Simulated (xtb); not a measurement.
# CH4Cl2Si (SMILES [SiH3]C(Cl)Cl) at GFN2-xTB (ALPB thf, surface grid extreme)

Aim: energy and forces of CH4Cl2Si. 

The results are computed with xtb 6.7.1.

2 further runs of the same task are left out: 2 set aside as unsound or not needed.

### Step 1. Starting point

The species is CH4Cl2Si (8 atoms), meant as a singlet with charge 0. SMILES: `[SiH3]C(Cl)Cl`. The shape was relaxed beforehand at GFN2-xTB.

Bond lengths: Si1–C2 1.927 Å, C2–Cl3 1.778 Å, C2–Cl4 1.778 Å, Si1–H5 1.460 Å, Si1–H6 1.460 Å, Si1–H7 1.457 Å, C2–H8 1.089 Å. Some angles: Si1–C2–Cl3 109.3°, Si1–C2–Cl4 109.3°, Cl3–C2–Cl4 109.6°, Si1–C2–H8 115.5°, Cl3–C2–H8 106.5°, Cl4–C2–H8 106.5°, C2–Si1–H5 106.0°, C2–Si1–H6 106.0°, C2–Si1–H7 106.3°, H5–Si1–H6 112.5°.

### Step 2. Energy and forces at GFN2-xTB (ALPB thf, surface grid extreme)

The input, .CHRG:

```
0
```

The input, .UHF:

```
0
```

The input, input.inp:

```
$gbsa
   gbsagrid=extreme
$end
```

The input, geom.xyz:

```xyz
8

Si    -0.190631     0.981098    -0.204919
C      0.009057    -0.896128     0.179604
Cl     0.838963    -1.090222     1.739689
Cl     0.969335    -1.659289    -1.106900
H     -0.883112     1.058129    -1.488477
H     -0.981911     1.535117     0.890463
H      1.156502     1.533246    -0.259778
H     -0.918203    -1.461952     0.250309
```

Started as:

```
xtb geom.xyz --grad --alpb thf --input input.inp --gfn2 > xtb.out 2> xtb.err
```

Log:

```text
* xtb version 6.7.1
[...]
      * Solvation model:               ALPB
        Solvent                        thf
[...]
        Solvent mass                       7.2106E+01 g/mol
[...]
          :  # basis functions                  38          :
[...]
          :  # electrons                        26          :
[...]
          :  Hamiltonian                  GFN2-xTB          :
[...]
          :  net charge                          0          :
          :  unpaired electrons                  0          :
[...]
   *** convergence criteria satisfied after 13 iterations ***
[...]
         ::                     SUMMARY                     ::
         :::::::::::::::::::::::::::::::::::::::::::::::::::::
         :: total energy             -15.007695464732 Eh    ::
         :: total w/o Gsasa/hb       -15.002620676225 Eh    ::
         :: gradient norm              0.003510801381 Eh/a0 ::
         :: HOMO-LUMO gap              4.931969997815 eV    ::
         ::.................................................::
         :: SCC energy               -15.070959037170 Eh    ::
         :: -> isotropic ES            0.024927702049 Eh    ::
         :: -> anisotropic ES         -0.000985570866 Eh    ::
         :: -> anisotropic XC          0.001251289358 Eh    ::
         :: -> dispersion             -0.005796757557 Eh    ::
         :: -> Gsolv                  -0.007694822628 Eh    ::
         ::    -> Gelec               -0.002620034121 Eh    ::
         ::    -> Gsasa               -0.010030854971 Eh    ::
         ::    -> Ghb                 -0.000368748980 Eh    ::
         ::    -> Gshift               0.005324815444 Eh    ::
[...]
        13        2.0000           -0.4058628             -11.0441 (HOMO)
        14                         -0.2246162              -6.1121 (LUMO)
[...]
     #   Z          covCN         q      C6AA      α(0)
     1  14 Si       3.803     0.466    97.683    18.909
     2   6 C        3.571     0.021    21.007     6.668
     3  17 Cl       1.116    -0.208   105.723    15.731
     4  17 Cl       1.116    -0.207   105.720    15.731
     5   1 H        0.919    -0.049     4.062     3.152
     6   1 H        0.919    -0.049     4.061     3.152
     7   1 H        0.920    -0.045     3.968     3.115
     8   1 H        0.925     0.070     2.083     2.257
[...]
     #   Z sym  total        # sym  WBO       # sym  WBO       # sym  WBO
 ---------------------------------------------------------------------------
     1  14 Si   3.522 --     7 H    0.905     6 H    0.901     5 H    0.901
                             2 C    0.786
     2   6 C    3.796 --     8 H    0.988     4 Cl   0.970     3 Cl   0.970
                             1 Si   0.786
     3  17 Cl   1.036 --     2 C    0.970
     4  17 Cl   1.036 --     2 C    0.970
     5   1 H    0.998 --     1 Si   0.901
     6   1 H    0.998 --     1 Si   0.901
     7   1 H    0.998 --     1 Si   0.905
     8   1 H    0.995 --     2 C    0.988
 ---------------------------------------------------------------------------
[...]
molecular dipole:
                 x           y           z       tot (Debye)
 q only:       -0.925       1.343      -0.311
   full:       -0.694       0.734      -0.179       2.608
molecular quadrupole (traceless):
[...]
          | TOTAL ENERGY              -15.007695464732 Eh   |
          | GRADIENT NORM               0.003510801381 Eh/α |
          | HOMO-LUMO GAP               4.931969997815 eV   |
           -------------------------------------------------
[...]
```

Standard error:

```text
normal termination of xtb
```

Run time: 0.049 s. Hardware: 1 thread of Intel Xeon at 2.70GHz, shared host.

### Step 3. Results

At GFN2-xTB (ALPB thf, surface grid extreme):

| quantity | value |
| --- | --- |
| total energy | -15.00770 Eh |
| dipole moment | 2.61 D |
| HOMO energy | -11.04 eV |
| LUMO energy | -6.11 eV |
| HOMO–LUMO gap | 4.93 eV |
| dispersion energy | -15.22 kJ/mol |
| solvent term in the energy | -20.2 kJ/mol |
| largest force on an atom | 0.099 eV/Å |
| mean polarisability (D4 model) | 68.7 bohr³ |
